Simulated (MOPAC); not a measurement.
# CH4BClOSn (SMILES [Cl][SnH]1[CH2]B[O]1) at PM6-D3H4

What is the adiabatic ionisation energy of CH4BClOSn at PM6-D3H4? 

Program for the calculation: MOPAC 23.2.5.

8 further runs of the same task are left out: 8 set aside as unsound or not needed.

### Step 1. The structure to begin with

CH4BClOSn: 9 atoms, total charge 0, spin state singlet. As SMILES, `[Cl][SnH]1[CH2]B[O]1`. All atoms were displaced at random from a relaxed shape. The run starts from this shape.

Bond lengths: Cl1–Sn2 2.323 Å, Sn2–C3 2.135 Å, C3–B4 1.597 Å, Sn2–O5 2.018 Å, B4–O5 1.354 Å, Sn2–H6 1.697 Å, C3–H7 1.087 Å, C3–H8 1.105 Å, B4–H9 1.208 Å. Some angles: Cl1–Sn2–C3 116.0°, Cl1–Sn2–O5 109.3°, C3–Sn2–O5 71.7°, Sn2–C3–B4 83.2°, C3–B4–O5 110.9°, Sn2–O5–B4 94.2°, Cl1–Sn2–H6 106.6°, C3–Sn2–H6 133.0°, O5–Sn2–H6 112.5°, Sn2–C3–H7 113.4°.

### Step 2. A geometry optimisation at PM6-D3H4

Contents of run.mop:

```
GRADIENTS DISP PRECISE CYCLES=300 GNORM=0.02 PM6-D3H4 AUX(PRECISION=9) THREADS=1
optimise of CH4BClOSn
[Cl][SnH]1[CH2]B[O]1
Cl    -1.509873     0.922062    -2.515013
Sn     0.143273     0.894390    -0.883562
C      0.462295    -0.976631     0.094909
B     -0.332490    -0.273287     1.287793
O     -0.717009     0.977565     0.940350
H      1.148964     2.225977    -1.189835
H     -0.050054    -1.806597    -0.384536
H      1.521232    -1.246934     0.259973
H     -0.576417    -0.751586     2.370384
```

Command:

```console
$ mopac run.mop
```

run.out:

```text
MOPAC v23.2.5
PM6-D3H4 CALCULATION RESULTS
[...]
 *  GNORM      - EXIT WHEN GRADIENT NORM DROPS BELOW 0.020
[...]
           Empirical Formula: C H4 O Cl Sn B  =     9 atoms
      MOLECULAR POINT GROUP   :   C1
[...]
 CYCLE:     1 TIME:   0.016 TIME LEFT:  2.00D  GRAD.:   182.416 HEAT: -25.76051
[...]
 CYCLE:    46 TIME:   0.000 TIME LEFT:  2.00D  GRAD.:     0.013 HEAT: -40.74851
[...]
     SCF FIELD WAS ACHIEVED
[...]
                              SUM =        -40.74851 KCAL/MOL = FINAL HEAT OF FORMATION
          TOTAL ENERGY            =       -852.20020 EV
          ELECTRONIC ENERGY       =      -2452.56450 EV
          CORE-CORE REPULSION     =       1600.36429 EV
          COSMO AREA              =        139.40 SQUARE ANGSTROMS
          COSMO VOLUME            =        135.02 CUBIC ANGSTROMS
          GRADIENT NORM           =          0.01274          =       0.00425 PER ATOM
          IONIZATION POTENTIAL    =          9.808663 EV
          HOMO LUMO ENERGIES (EV) =         -9.809 -0.719
          NO. OF FILLED LEVELS    =         14
          MOLECULAR WEIGHT        =        196.9950         POINT GROUP:  C1
[...]
                             CARTESIAN COORDINATES
   1   Cl       -1.531849796     0.900239612    -2.550444274
   2   Sn        0.181937489     0.948394915    -0.959900961
   3    C        0.427175370    -0.954101867     0.122185821
   4    B       -0.369596156    -0.360663257     1.421131300
   5    O       -0.692667661     0.912850665     1.043172812
   6    H        1.175574557     2.265094418    -1.272563390
   7    H       -0.124068097    -1.769166000    -0.346312529
   8    H        1.466216595    -1.201459016     0.322698971
   9    H       -0.617457483    -0.864013562     2.450203488
           Empirical Formula: C H4 O Cl Sn B  =     9 atoms
      MOLECULAR POINT GROUP   :   C1
[...]
              NET ATOMIC CHARGES AND DIPOLE CONTRIBUTIONS
  ATOM NO.   TYPE          CHARGE      No. of ELECS.   s-Pop       p-Pop       d-Pop
    1         Cl          -0.437640        7.4376     1.99685     5.43898     0.00181
    2         Sn           1.159187        2.8408     1.24153     1.59928
    3          C          -0.662597        4.6626     1.16650     3.49610
    4          B           0.225767        2.7742     1.05123     1.72301
    5          O          -0.659449        6.6594     1.81444     4.84501
    6          H          -0.035810        1.0358     1.03581
    7          H           0.167013        0.8330     0.83299
    8          H           0.156481        0.8435     0.84352
    9          H           0.087049        0.9130     0.91295
 DIPOLE           X         Y         Z       TOTAL
 POINT-CHG.     5.209     0.069    -0.927     5.291
 HYBRID        -0.687     0.237    -0.709     1.015
 SUM            4.522     0.306    -1.636     4.818
[...]
 * JOB ENDED NORMALLY *
[...]
```

Run time: 0.3 s. Hardware: 1 thread of Arm Neoverse N1, shared host.

Step by step:

| step | energy from the first frame kept (eV) | largest force (eV/Å) |
| --- | --- | --- |
| 0 | 0.0000 | 5.6499 |
| 2 | -0.5267 | 1.3631 |
| 4 | -0.6183 | 0.9069 |
| 6 | -0.6410 | 0.1331 |
| 8 | -0.6453 | 0.1363 |
| 10 | -0.6475 | 0.0533 |
| 12 | -0.6485 | 0.0484 |
| 14 | -0.6490 | 0.0420 |
| 16 | -0.6494 | 0.0311 |
| 18 | -0.6496 | 0.0285 |
| 20 | -0.6498 | 0.0152 |
| 22 | -0.6499 | 0.0123 |
| 24 | -0.6499 | 0.0076 |
| 26 | -0.6499 | 0.0051 |
| 28 | -0.6499 | 0.0032 |
| 30 | -0.6499 | 0.0040 |
| 32 | -0.6499 | 0.0020 |
| 34 | -0.6499 | 0.0010 |
| 36 | -0.6499 | 0.0007 |
| 38 | -0.6499 | 0.0006 |
| 40 | -0.6499 | 0.0013 |
| 42 | -0.6499 | 0.0009 |
| 44 | -0.6499 | 0.0004 |
| 45 | -0.6499 | 0.0003 |

After the run. Bond lengths: Cl1–Sn2 2.339 Å, Sn2–C3 2.202 Å, C3–B4 1.635 Å, Sn2–O5 2.186 Å, B4–O5 1.367 Å, Sn2–H6 1.679 Å, C3–H7 1.090 Å, C3–H8 1.087 Å, B4–H9 1.172 Å. Some angles: Cl1–Sn2–C3 113.5°, Cl1–Sn2–O5 109.2°, C3–Sn2–O5 65.2°, Sn2–C3–B4 91.3°, C3–B4–O5 103.5°, Sn2–O5–B4 100.0°, Cl1–Sn2–H6 108.9°, C3–Sn2–H6 134.7°, O5–Sn2–H6 114.8°, Sn2–C3–H7 112.2°.

### Step 3. The doublet cation: a geometry optimisation at PM6-D3H4

Contents of job.mop:

```
DISP UHF DOUBLET CYCLES=300 CHARGE=1 GNORM=0.05 PM6-D3H4 THREADS=1 AUX(PRECISION=6)
CH4BClOSn, PM6-D3H4

Cl    -1.531850 +1     0.900240 +1    -2.550444 +1
Sn     0.181937 +1     0.948395 +1    -0.959901 +1
C      0.427175 +1    -0.954102 +1     0.122186 +1
B     -0.369596 +1    -0.360663 +1     1.421131 +1
O     -0.692668 +1     0.912851 +1     1.043173 +1
H      1.175575 +1     2.265094 +1    -1.272563 +1
H     -0.124068 +1    -1.769166 +1    -0.346313 +1
H      1.466217 +1    -1.201459 +1     0.322699 +1
H     -0.617457 +1    -0.864014 +1     2.450203 +1
```

Command:

```console
$ mopac job.mop
```

job.out:

```text
MOPAC v23.2.5
PM6-D3H4 CALCULATION RESULTS
[...]
 *  GNORM      - EXIT WHEN GRADIENT NORM DROPS BELOW 0.050
[...]
           Empirical Formula: C H4 O Cl Sn B  =     9 atoms
      MOLECULAR POINT GROUP   :   C1
[...]
 CYCLE:     1 TIME:   0.023 TIME LEFT:  2.00D  GRAD.:   133.026 HEAT:  171.2987
[...]
 CYCLE:   117 TIME:   0.008 TIME LEFT:  2.00D  GRAD.:     0.048 HEAT:  120.7528
[...]
     SCF FIELD WAS ACHIEVED
[...]
                              SUM =        120.75283 KCAL/MOL = FINAL HEAT OF FORMATION
          TOTAL ENERGY            =       -845.18863 EV
          ELECTRONIC ENERGY       =      -2376.79313 EV
          CORE-CORE REPULSION     =       1531.60450 EV
          COSMO AREA              =        148.89 SQUARE ANGSTROMS
          COSMO VOLUME            =        144.10 CUBIC ANGSTROMS
          GRADIENT NORM           =          0.04793          =       0.01598 PER ATOM
          IONIZATION POTENTIAL    =         14.605597 EV
          ALPHA SOMO LUMO (EV)    =        -14.606 -4.883
          BETA  SOMO LUMO (EV)    =        -15.039 -4.944
          NO. OF ALPHA ELECTRONS  =         14
          NO. OF BETA  ELECTRONS  =         13
          MOLECULAR WEIGHT        =        196.9950         POINT GROUP:  C1
[...]
                             CARTESIAN COORDINATES
   1   Cl       -1.802730449     0.915771495    -1.766859811
   2   Sn        0.358534595     0.750754183    -1.022440407
   3    C        1.092417102    -1.162087304    -1.181558939
   4    B       -1.270956489     0.557513477     2.044014992
   5    O       -0.605573123     0.636123082     1.028352002
   6    H        1.227075050     2.175332364    -0.860407304
   7    H        1.346022114    -1.577223375    -2.143556043
   8    H        1.214838262    -1.787092500    -0.314499263
   9    H       -1.889067853     0.485613120     3.023589846
           Empirical Formula: C H4 O Cl Sn B  =     9 atoms
      MOLECULAR POINT GROUP   :   C1
[...]
              NET ATOMIC CHARGES AND DIPOLE CONTRIBUTIONS
  ATOM NO.   TYPE          CHARGE      No. of ELECS.   s-Pop       p-Pop       d-Pop
    1         Cl          -0.341924        7.3419     1.99722     5.34219     0.00251
    2         Sn           1.349396        2.6506     1.18173     1.46888
    3          C          -0.568851        4.5689     1.21591     3.35294
    4          B           0.619178        2.3808     1.05888     1.32194
    5          O          -0.597787        6.5978     1.69743     4.90035
    6          H          -0.004888        1.0049     1.00489
    7          H           0.198546        0.8015     0.80145
    8          H           0.192752        0.8072     0.80725
    9          H           0.153578        0.8464     0.84642
 DIPOLE           X         Y         Z       TOTAL
 POINT-CHG.     1.970     0.515     6.444     6.758
 HYBRID        -0.360    -0.535    -0.554     0.850
 SUM            1.610    -0.020     5.891     6.107
[...]
                    (S**2)  =    0.755745
[...]
 * JOB ENDED NORMALLY *
[...]
```

Run time: 0.82 s. Hardware: 1 thread of Arm Neoverse N1, shared host.

Step by step:

| step | energy from the first frame kept (eV) | largest force (eV/Å) |
| --- | --- | --- |
| 0 | 0.0000 | 3.4889 |
| 5 | -1.2539 | 1.1990 |
| 10 | -1.5897 | 0.5377 |
| 15 | -1.8254 | 0.7533 |
| 20 | -1.9616 | 0.3742 |
| 25 | -2.0493 | 0.4155 |
| 30 | -2.0815 | 0.1615 |
| 35 | -2.1279 | 0.3168 |
| 40 | -2.1570 | 0.1800 |
| 45 | -2.1706 | 0.1425 |
| 50 | -2.1766 | 0.0912 |
| 55 | -2.1782 | 0.0206 |
| 60 | -2.1787 | 0.0246 |
| 65 | -2.1792 | 0.0296 |
| 70 | -2.1803 | 0.0586 |
| 75 | -2.1823 | 0.0732 |
| 80 | -2.1877 | 0.0491 |
| 85 | -2.1889 | 0.0398 |
| 90 | -2.1905 | 0.0739 |
| 95 | -2.1913 | 0.0364 |
| 100 | -2.1914 | 0.1124 |
| 105 | -2.1918 | 0.0189 |
| 110 | -2.1918 | 0.0064 |
| 115 | -2.1919 | 0.0067 |
| 116 | -2.1919 | 0.0014 |

After the run. Bond lengths: Cl1–Sn2 2.292 Å, Sn2–C3 2.055 Å, Sn2–O5 2.269 Å, B4–O5 1.217 Å, Sn2–H6 1.676 Å, C3–H7 1.078 Å, C3–H8 1.076 Å, B4–H9 1.161 Å. Some angles: Cl1–Sn2–C3 112.3°, Cl1–Sn2–O5 84.1°, C3–Sn2–O5 100.1°, Sn2–O5–B4 171.9°, Cl1–Sn2–H6 117.3°, C3–Sn2–H6 127.8°, O5–Sn2–H6 100.1°, Sn2–C3–H7 120.8°, Sn2–C3–H8 121.3°, O5–B4–H9 179.0°.

### Step 4. What came out

Level: PM6-D3H4.

| quantity | value |
| --- | --- |
| run 1, PM6-D3H4: total energy at the end | -31.31778 Eh |
| run 1, PM6-D3H4: dipole moment | 4.82 D |
| run 1, PM6-D3H4: HOMO energy | -9.81 eV |
| run 1, PM6-D3H4: LUMO energy | -0.72 eV |
| run 1, PM6-D3H4: HOMO–LUMO gap | 9.09 eV |
| run 1, PM6-D3H4: dispersion energy | -3.94 kJ/mol |
| run 1, PM6-D3H4: heat of formation | -40.7 kcal/mol |
| doublet cation: total energy at the end | -31.06011 Eh |
| doublet cation: HOMO energy (over α and β) | -14.61 eV |
| doublet cation: LUMO energy (over α and β) | -4.94 eV |
| doublet cation: dispersion energy | -3.94 kJ/mol |
| doublet cation: heat of formation | 120.8 kcal/mol |
| doublet cation: ⟨S²⟩ | 0.756 |
| adiabatic ionisation energy (to the doublet cation, no zero-point term) | 7.003 eV |

What this shows: The adiabatic ionisation energy (to the doublet cation, no zero-point term) is 7.00 eV (676 kJ/mol). The second species lost a bond as it relaxed, so this leads to another structure. The optimisation (run 1, PM6-D3H4) took 45 steps and changed the energy by -0.650 eV. The optimisation (doublet cation) took 116 steps and changed the energy by -2.192 eV. Bonds broke or formed on the way.
